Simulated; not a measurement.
# An O vacancy in rutile SnO2, 71 atoms, charge +2

How high is the barrier for this jump? The start is relaxed, a band joins it to the far end, and PBEsol and HSE06 are the levels used.

All numbers are computed with an electronic-structure code (PAW, plane waves).

### Step 1. The system as built

71 atoms (24 Sn, 47 O); a = 9.538 Å, b = 9.538 Å, c = 9.636 Å, α = 90.00°, β = 90.00°, γ = 90.00°. All atoms were shaken off their sites by about 0.02 Å along each axis. Defect site 1: (0.597, 0.403, 0.500).

Steps to follow: (2) PBEsol relaxation at the single k point (¼, ¼, ¼), on 1 × NVIDIA GB300 Max-Q with 8 threads of Arm Neoverse-V2; (3) HSE06 single point at the single k point (¼, ¼, ¼), on 1 × NVIDIA GB300 Max-Q with 8 threads of Arm Neoverse-V2; (4) PBEsol band at the single k point (¼, ¼, ¼), on 1 × NVIDIA GB300 Max-Q with 8 threads of Arm Neoverse-V2; (5) HSE06 single point at the single k point (¼, ¼, ¼), on 1 × NVIDIA GB300 Max-Q with 8 threads of Arm Neoverse-V2.

### Step 2. PBEsol relaxation in the fixed cell

File in.yaml:

```yaml
crystal:
  lattice:
    - [9.538092, 0.000000, 0.000000]
    - [0.000000, 9.538092, 0.000000]
    - [0.000000, 0.000000, 9.636303]
  atoms:
    - { symbol: Sn, position: [0.999197, 0.001541, 0.000870] }
    - { symbol: Sn, position: [0.994749, 0.996307, 0.333130] }
    - { symbol: Sn, position: [0.000048, 0.000657, 0.669522] }
    - { symbol: Sn, position: [0.999480, 0.497839, 0.999240] }
    - { symbol: Sn, position: [0.997393, 0.497406, 0.332070] }
    - { symbol: Sn, position: [0.996618, 0.498749, 0.671019] }
    - { symbol: Sn, position: [0.501645, 0.001800, 0.000055] }
    - { symbol: Sn, position: [0.495485, 0.994211, 0.334446] }
    - { symbol: Sn, position: [0.501719, 0.001586, 0.668392] }
    - { symbol: Sn, position: [0.496962, 0.501922, 0.003158] }
    - { symbol: Sn, position: [0.503877, 0.502360, 0.332178] }
    - { symbol: Sn, position: [0.499895, 0.497707, 0.665710] }
    - { symbol: Sn, position: [0.247637, 0.246924, 0.165193] }
    - { symbol: Sn, position: [0.248080, 0.250070, 0.497526] }
    - { symbol: Sn, position: [0.249363, 0.253568, 0.833719] }
    - { symbol: Sn, position: [0.246878, 0.747015, 0.167502] }
    - { symbol: Sn, position: [0.246233, 0.753083, 0.497256] }
    - { symbol: Sn, position: [0.248290, 0.747172, 0.832127] }
    - { symbol: Sn, position: [0.750550, 0.249840, 0.165995] }
    - { symbol: Sn, position: [0.750639, 0.250283, 0.501750] }
    - { symbol: Sn, position: [0.749499, 0.250620, 0.829962] }
    - { symbol: Sn, position: [0.750041, 0.750308, 0.167442] }
    - { symbol: Sn, position: [0.750535, 0.751967, 0.500677] }
    - { symbol: Sn, position: [0.749657, 0.750901, 0.833552] }
    - { symbol: O, position: [0.153098, 0.152095, 0.001211] }
    - { symbol: O, position: [0.154512, 0.155097, 0.331948] }
    - { symbol: O, position: [0.155275, 0.155488, 0.666200] }
    - { symbol: O, position: [0.154966, 0.653548, 0.001833] }
    - { symbol: O, position: [0.153882, 0.656606, 0.337353] }
    - { symbol: O, position: [0.154742, 0.655078, 0.664674] }
    - { symbol: O, position: [0.654222, 0.152370, 0.002426] }
    - { symbol: O, position: [0.654609, 0.153311, 0.334429] }
    - { symbol: O, position: [0.653800, 0.153644, 0.666331] }
    - { symbol: O, position: [0.653063, 0.651883, 0.997855] }
    - { symbol: O, position: [0.654669, 0.653914, 0.336489] }
    - { symbol: O, position: [0.654258, 0.654480, 0.665698] }
    - { symbol: O, position: [0.344583, 0.347636, 0.001328] }
    - { symbol: O, position: [0.346586, 0.347367, 0.333821] }
    - { symbol: O, position: [0.346244, 0.345896, 0.665519] }
    - { symbol: O, position: [0.347344, 0.848948, 0.000890] }
    - { symbol: O, position: [0.347113, 0.848181, 0.329409] }
    - { symbol: O, position: [0.344528, 0.848737, 0.667444] }
    - { symbol: O, position: [0.848587, 0.344830, 0.000347] }
    - { symbol: O, position: [0.850233, 0.343481, 0.334181] }
    - { symbol: O, position: [0.848869, 0.344712, 0.667578] }
    - { symbol: O, position: [0.847486, 0.846162, 0.996509] }
    - { symbol: O, position: [0.844141, 0.845802, 0.334718] }
    - { symbol: O, position: [0.847562, 0.846106, 0.669377] }
    - { symbol: O, position: [0.094472, 0.400255, 0.169055] }
    - { symbol: O, position: [0.095853, 0.401995, 0.501024] }
    - { symbol: O, position: [0.097691, 0.398024, 0.830300] }
    - { symbol: O, position: [0.094741, 0.902822, 0.167613] }
    - { symbol: O, position: [0.097711, 0.903859, 0.498161] }
    - { symbol: O, position: [0.096434, 0.906276, 0.831522] }
    - { symbol: O, position: [0.596517, 0.402190, 0.170578] }
    - { symbol: O, position: [0.593856, 0.402045, 0.831927] }
    - { symbol: O, position: [0.599384, 0.903817, 0.166825] }
    - { symbol: O, position: [0.599496, 0.906518, 0.497483] }
    - { symbol: O, position: [0.597966, 0.905216, 0.831608] }
    - { symbol: O, position: [0.404150, 0.097806, 0.165974] }
    - { symbol: O, position: [0.400997, 0.098180, 0.500719] }
    - { symbol: O, position: [0.402598, 0.094499, 0.834496] }
    - { symbol: O, position: [0.401302, 0.596947, 0.162232] }
    - { symbol: O, position: [0.401820, 0.597628, 0.500552] }
    - { symbol: O, position: [0.404761, 0.599822, 0.834485] }
    - { symbol: O, position: [0.904625, 0.103556, 0.166672] }
    - { symbol: O, position: [0.904937, 0.098992, 0.499143] }
    - { symbol: O, position: [0.904312, 0.097559, 0.833593] }
    - { symbol: O, position: [0.906991, 0.599941, 0.167119] }
    - { symbol: O, position: [0.898733, 0.598199, 0.501600] }
    - { symbol: O, position: [0.903809, 0.596813, 0.834654] }
  symmetry: { detect: false }
kpoints:
  mp_grid: { grid: [1, 1, 1], shift: [0.25, 0.25, 0.25] }
hamiltonian:
  xc: pbesol
total_charge: 2
scf:
  occupations: { method: fermi_dirac, width: 0.01 }
relax:
  f_tol: 0.03
  max_steps: 80
  escape_saddle: false
  adjacent_minimum: "off"
output:
  forces: true
  eigenvalues: true
  populations: true
  charged_corrections: { epsilon: 12 }
```

Run with:

```bash
$ dft run in.yaml --threads 8 --pin off --max-ram 118750MiB --runs-dir r --events-out ev --progress --plain --backend cuda --devices 0,
```

From the report of the run (the log itself wasn't saved):

```tsv
item	value
plane waves	17113
k points	1
bands	379
electrons	616
SCF iterations of the last step	5
free energy (eV)	-169175.3371
E at zero smearing (eV)	-169175.3371
Fermi energy (eV)	9.731
largest force (eV/Å)	0.028 on atom 11
monopole term (eV)	0.711
```

Wall time 6.6 s (1 × NVIDIA GB300 Max-Q with 8 threads of Arm Neoverse-V2, shared host); peak host memory 1.9 GiB.

Recorded steps of the relaxation:

```tsv
accepted step	energy change (eV)	largest force component (eV/Å)	SCF cycles
1	0.000	2.502	8
2	-1.926	0.731	7
3	-2.214	0.924	7
4	-2.244	0.712	6
5	-2.270	0.029	5
6	-2.270	0.027	5
```

Largest shifts, less the median shift:

```tsv
atom	shift (Å)	dx	dy	dz
Sn12	0.252	-0.125	0.154	0.155
Sn11	0.232	-0.164	0.109	-0.124
Sn20	0.221	0.154	-0.158	-0.011
O44	0.163	-0.120	0.095	0.055
O45	0.147	-0.105	0.083	-0.060
O64	0.138	0.102	-0.092	0.000
O32	0.125	-0.071	0.089	0.052
O67	0.119	0.066	-0.098	0.014
```

Neighbours of the vacant site, before and after:

```tsv
atom	before (Å)	after (Å)	own shift (Å)
Sn20	2.068	2.291	0.223
Sn11	2.073	2.293	0.233
Sn12	2.054	2.294	0.247
O64	2.627	2.487	0.140
O44	2.953	2.810	0.159
O33	2.920	2.812	0.118
O32	2.920	2.812	0.121
O45	2.949	2.813	0.147
```

Spacing of the frontier levels at the single k point (¼, ¼, ¼): 1.84 eV (8.810 to 10.653 eV).

### Step 3. Single point with HSE06

File in.yaml:

```yaml
crystal:
  lattice:
    - [9.538092, 0.000000, 0.000000]
    - [0.000000, 9.538092, 0.000000]
    - [0.000000, 0.000000, 9.636303]
  atoms:
    - { symbol: Sn, position: [0.994446, 0.005609, 0.000115] }
    - { symbol: Sn, position: [0.004354, 0.995658, 0.331436] }
    - { symbol: Sn, position: [0.004370, 0.995710, 0.668780] }
    - { symbol: Sn, position: [0.000380, 0.499043, 0.000085] }
    - { symbol: Sn, position: [0.000517, 0.500818, 0.333967] }
    - { symbol: Sn, position: [0.000572, 0.500887, 0.666261] }
    - { symbol: Sn, position: [0.500988, 0.999646, 0.000107] }
    - { symbol: Sn, position: [0.499166, 0.999445, 0.333957] }
    - { symbol: Sn, position: [0.499178, 0.999483, 0.666214] }
    - { symbol: Sn, position: [0.502195, 0.497881, 0.000115] }
    - { symbol: Sn, position: [0.486635, 0.513352, 0.318866] }
    - { symbol: Sn, position: [0.486733, 0.513417, 0.681350] }
    - { symbol: Sn, position: [0.250526, 0.248862, 0.166326] }
    - { symbol: Sn, position: [0.249604, 0.248865, 0.500107] }
    - { symbol: Sn, position: [0.250578, 0.248902, 0.833870] }
    - { symbol: Sn, position: [0.245851, 0.754167, 0.164577] }
    - { symbol: Sn, position: [0.250252, 0.749778, 0.500087] }
    - { symbol: Sn, position: [0.245865, 0.754176, 0.835653] }
    - { symbol: Sn, position: [0.748076, 0.251898, 0.167869] }
    - { symbol: Sn, position: [0.766704, 0.233331, 0.500114] }
    - { symbol: Sn, position: [0.748127, 0.251966, 0.832296] }
    - { symbol: Sn, position: [0.751169, 0.749495, 0.166355] }
    - { symbol: Sn, position: [0.751190, 0.750425, 0.500112] }
    - { symbol: Sn, position: [0.751183, 0.749548, 0.833876] }
    - { symbol: O, position: [0.151689, 0.153717, 0.000073] }
    - { symbol: O, position: [0.154659, 0.153127, 0.333076] }
    - { symbol: O, position: [0.154692, 0.153129, 0.667123] }
    - { symbol: O, position: [0.149116, 0.655397, 0.000113] }
    - { symbol: O, position: [0.159582, 0.649029, 0.333544] }
    - { symbol: O, position: [0.159552, 0.649153, 0.666659] }
    - { symbol: O, position: [0.651528, 0.156203, 0.000054] }
    - { symbol: O, position: [0.647116, 0.162203, 0.339365] }
    - { symbol: O, position: [0.647025, 0.162327, 0.660838] }
    - { symbol: O, position: [0.653546, 0.652502, 0.000092] }
    - { symbol: O, position: [0.653269, 0.645964, 0.336095] }
    - { symbol: O, position: [0.653307, 0.646050, 0.664138] }
    - { symbol: O, position: [0.347527, 0.346583, 0.000128] }
    - { symbol: O, position: [0.353923, 0.346849, 0.336086] }
    - { symbol: O, position: [0.354070, 0.346812, 0.664130] }
    - { symbol: O, position: [0.344594, 0.850979, 0.000121] }
    - { symbol: O, position: [0.350867, 0.840568, 0.333537] }
    - { symbol: O, position: [0.350951, 0.840469, 0.666661] }
    - { symbol: O, position: [0.843800, 0.348558, 0.000112] }
    - { symbol: O, position: [0.837617, 0.353060, 0.339364] }
    - { symbol: O, position: [0.837776, 0.353040, 0.660823] }
    - { symbol: O, position: [0.846280, 0.848413, 0.000137] }
    - { symbol: O, position: [0.846888, 0.845411, 0.333112] }
    - { symbol: O, position: [0.846891, 0.845455, 0.667123] }
    - { symbol: O, position: [0.096086, 0.401268, 0.168417] }
    - { symbol: O, position: [0.095476, 0.400588, 0.500118] }
    - { symbol: O, position: [0.096217, 0.401335, 0.831790] }
    - { symbol: O, position: [0.094981, 0.905044, 0.164109] }
    - { symbol: O, position: [0.099211, 0.900822, 0.500108] }
    - { symbol: O, position: [0.094995, 0.905057, 0.836097] }
    - { symbol: O, position: [0.594412, 0.405577, 0.169399] }
    - { symbol: O, position: [0.594457, 0.405622, 0.830842] }
    - { symbol: O, position: [0.598699, 0.903834, 0.168405] }
    - { symbol: O, position: [0.599453, 0.904539, 0.500084] }
    - { symbol: O, position: [0.598740, 0.903941, 0.831779] }
    - { symbol: O, position: [0.404247, 0.096794, 0.167642] }
    - { symbol: O, position: [0.400288, 0.093816, 0.500088] }
    - { symbol: O, position: [0.404199, 0.096700, 0.832567] }
    - { symbol: O, position: [0.398167, 0.601958, 0.156516] }
    - { symbol: O, position: [0.412521, 0.587619, 0.500113] }
    - { symbol: O, position: [0.398169, 0.601955, 0.843695] }
    - { symbol: O, position: [0.900920, 0.099160, 0.171073] }
    - { symbol: O, position: [0.911810, 0.088358, 0.500096] }
    - { symbol: O, position: [0.900962, 0.099192, 0.829149] }
    - { symbol: O, position: [0.903399, 0.595907, 0.167624] }
    - { symbol: O, position: [0.906327, 0.599817, 0.500112] }
    - { symbol: O, position: [0.903335, 0.595904, 0.832569] }
  symmetry: { detect: false }
kpoints:
  mp_grid: { grid: [1, 1, 1], shift: [0.25, 0.25, 0.25] }
hamiltonian:
  xc: hse06
total_charge: 2
scf:
  occupations: { method: fermi_dirac, width: 0.01 }
output:
  forces: true
  eigenvalues: true
  populations: true
  charged_corrections: { epsilon: 12 }
  eigenstates: { kpoints: [[0.25, 0.25, 0.25]], e_range: [-6.0, 6.0], localisation: true }
```

Run with:

```bash
$ dft run in.yaml --threads 8 --pin off --max-ram 118750MiB --runs-dir r --events-out ev --progress --plain --backend cuda --devices 0,
```

The log of this run was not kept. Its report gave:

```tsv
item	value
plane waves	17113
k points	1
bands	379
electrons	616
SCF iterations	18
outer exchange loops	2
free energy (eV)	-171358.4101
E at zero smearing (eV)	-171358.4101
Fermi energy (eV)	9.373
largest force (eV/Å)	0.292 on atom 12
monopole term (eV)	0.711
```

It took 26 s on 1 × NVIDIA GB300 Max-Q with 8 threads of Arm Neoverse-V2, shared host; peak host memory 3.6 GiB.

Spacing of the frontier levels at the single k point (¼, ¼, ¼): 3.50 eV (7.621 to 11.125 eV).

Frontier states and how far they spread:

```tsv
level (eV)	spin	filling	atoms sharing it	main element	its share	largest atom
-0.42	both	2.00	22.9	O	0.97	O34 (0.11)
-0.37	both	2.00	33.1	O	0.94	–
-0.33	both	2.00	29.8	O	0.97	–
-0.31	both	2.00	33.3	O	0.97	–
-0.29	both	2.00	24.1	O	0.97	–
-0.28	both	2.00	28.9	O	0.97	–
0.00	both	2.00	40.5	O	0.99	–
3.50	both	0.00	32.7	O	0.56	–
```

The largest force by HSE06 is 0.29 eV/Å, on Sn12: the geometry is not this level's minimum.

### Step 4. Nudged elastic band for the jump

in.yaml, as its differences from that of step 3:

```diff
@@ -81,3 +81,3 @@
 hamiltonian:
-  xc: hse06
+  xc: pbesol
 total_charge: 2
@@ -85,7 +85,78 @@
   occupations: { method: fermi_dirac, width: 0.01 }
-output:
-  forces: true
-  eigenvalues: true
-  populations: true
-  charged_corrections: { epsilon: 12 }
-  eigenstates: { kpoints: [[0.25, 0.25, 0.25]], e_range: [-6.0, 6.0], localisation: true }
+neb:
+  images: 5
+  f_tol: 0.06
+  max_iterations: 90
+  relax_end_points: true
+  final_atoms:
+    - { symbol: Sn, position: [0.994446, 0.005609, 0.000115] }
+    - { symbol: Sn, position: [0.004354, 0.995658, 0.331436] }
+    - { symbol: Sn, position: [0.004370, 0.995710, 0.668780] }
+    - { symbol: Sn, position: [0.000380, 0.499043, 0.000085] }
+    - { symbol: Sn, position: [0.000517, 0.500818, 0.333967] }
+    - { symbol: Sn, position: [0.000572, 0.500887, 0.666261] }
+    - { symbol: Sn, position: [0.500988, 0.999646, 0.000107] }
+    - { symbol: Sn, position: [0.499166, 0.999445, 0.333957] }
+    - { symbol: Sn, position: [0.499178, 0.999483, 0.666214] }
+    - { symbol: Sn, position: [0.502195, 0.497881, 0.000115] }
+    - { symbol: Sn, position: [0.486635, 0.513352, 0.318866] }
+    - { symbol: Sn, position: [0.486733, 0.513417, 0.681350] }
+    - { symbol: Sn, position: [0.250526, 0.248862, 0.166326] }
+    - { symbol: Sn, position: [0.249604, 0.248865, 0.500107] }
+    - { symbol: Sn, position: [0.250578, 0.248902, 0.833870] }
+    - { symbol: Sn, position: [0.245851, 0.754167, 0.164577] }
+    - { symbol: Sn, position: [0.250252, 0.749778, 0.500087] }
+    - { symbol: Sn, position: [0.245865, 0.754176, 0.835653] }
+    - { symbol: Sn, position: [0.748076, 0.251898, 0.167869] }
+    - { symbol: Sn, position: [0.766704, 0.233331, 0.500114] }
+    - { symbol: Sn, position: [0.748127, 0.251966, 0.832296] }
+    - { symbol: Sn, position: [0.751169, 0.749495, 0.166355] }
+    - { symbol: Sn, position: [0.751190, 0.750425, 0.500112] }
+    - { symbol: Sn, position: [0.751183, 0.749548, 0.833876] }
+    - { symbol: O, position: [0.151689, 0.153717, 0.000073] }
+    - { symbol: O, position: [0.154659, 0.153127, 0.333076] }
+    - { symbol: O, position: [0.154692, 0.153129, 0.667123] }
+    - { symbol: O, position: [0.149116, 0.655397, 0.000113] }
+    - { symbol: O, position: [0.159582, 0.649029, 0.333544] }
+    - { symbol: O, position: [0.159552, 0.649153, 0.666659] }
+    - { symbol: O, position: [0.651528, 0.156203, 0.000054] }
+    - { symbol: O, position: [0.596860, 0.403140, 0.500000] }
+    - { symbol: O, position: [0.647025, 0.162327, 0.660838] }
+    - { symbol: O, position: [0.653546, 0.652502, 0.000092] }
+    - { symbol: O, position: [0.653269, 0.645964, 0.336095] }
+    - { symbol: O, position: [0.653307, 0.646050, 0.664138] }
+    - { symbol: O, position: [0.347527, 0.346583, 0.000128] }
+    - { symbol: O, position: [0.353923, 0.346849, 0.336086] }
+    - { symbol: O, position: [0.354070, 0.346812, 0.664130] }
+    - { symbol: O, position: [0.344594, 0.850979, 0.000121] }
+    - { symbol: O, position: [0.350867, 0.840568, 0.333537] }
+    - { symbol: O, position: [0.350951, 0.840469, 0.666661] }
+    - { symbol: O, position: [0.843800, 0.348558, 0.000112] }
+    - { symbol: O, position: [0.837617, 0.353060, 0.339364] }
+    - { symbol: O, position: [0.837776, 0.353040, 0.660823] }
+    - { symbol: O, position: [0.846280, 0.848413, 0.000137] }
+    - { symbol: O, position: [0.846888, 0.845411, 0.333112] }
+    - { symbol: O, position: [0.846891, 0.845455, 0.667123] }
+    - { symbol: O, position: [0.096086, 0.401268, 0.168417] }
+    - { symbol: O, position: [0.095476, 0.400588, 0.500118] }
+    - { symbol: O, position: [0.096217, 0.401335, 0.831790] }
+    - { symbol: O, position: [0.094981, 0.905044, 0.164109] }
+    - { symbol: O, position: [0.099211, 0.900822, 0.500108] }
+    - { symbol: O, position: [0.094995, 0.905057, 0.836097] }
+    - { symbol: O, position: [0.594412, 0.405577, 0.169399] }
+    - { symbol: O, position: [0.594457, 0.405622, 0.830842] }
+    - { symbol: O, position: [0.598699, 0.903834, 0.168405] }
+    - { symbol: O, position: [0.599453, 0.904539, 0.500084] }
+    - { symbol: O, position: [0.598740, 0.903941, 0.831779] }
+    - { symbol: O, position: [0.404247, 0.096794, 0.167642] }
+    - { symbol: O, position: [0.400288, 0.093816, 0.500088] }
+    - { symbol: O, position: [0.404199, 0.096700, 0.832567] }
+    - { symbol: O, position: [0.398167, 0.601958, 0.156516] }
+    - { symbol: O, position: [0.412521, 0.587619, 0.500113] }
+    - { symbol: O, position: [0.398169, 0.601955, 0.843695] }
+    - { symbol: O, position: [0.900920, 0.099160, 0.171073] }
+    - { symbol: O, position: [0.911810, 0.088358, 0.500096] }
+    - { symbol: O, position: [0.900962, 0.099192, 0.829149] }
+    - { symbol: O, position: [0.903399, 0.595907, 0.167624] }
+    - { symbol: O, position: [0.906327, 0.599817, 0.500112] }
+    - { symbol: O, position: [0.903335, 0.595904, 0.832569] }
```

Run with:

```bash
$ dft run in.yaml --threads 8 --pin off --max-ram 118750MiB --runs-dir r --events-out ev --progress --plain --backend cuda --devices 0,
```

The log of this run was not kept. Its report gave:

```tsv
item	value
plane waves	17113
k points	1
bands	379
electrons	616
SCF iterations of the last step	7
free energy (eV)	-169174.0777
E at zero smearing (eV)	-169174.0777
Fermi energy (eV)	9.766
largest force (eV/Å)	0.033 on atom 12
```

Wall time 41 s (1 × NVIDIA GB300 Max-Q with 8 threads of Arm Neoverse-V2, shared host); peak host memory 2.5 GiB.

The converged band, image by image:

```tsv
image	path (Å)	energy (eV)	O32: x	y	z (Å)
0	0.00	0.000	6.172	1.547	3.270
1	0.53	0.244	5.982	1.880	3.365
2	1.05	0.945	5.852	2.286	3.520
3	1.58	1.259	5.735	2.682	3.754
4	2.15	1.045	5.619	3.029	4.144
5	2.73	0.436	5.586	3.392	4.528
6	3.30	-0.010	5.689	3.776	4.793
```

At the highest image the nearest atoms to O32 are Sn20 at 1.97 Å, Sn11 at 2.21 Å, O55 at 2.58 Å, O44 at 2.61 Å, Sn19 at 2.66 Å.

The barrier read from these images is 1.26 eV, at the single k point (¼, ¼, ¼) in a cell of 71 atoms.

[end of part 1 of 2]
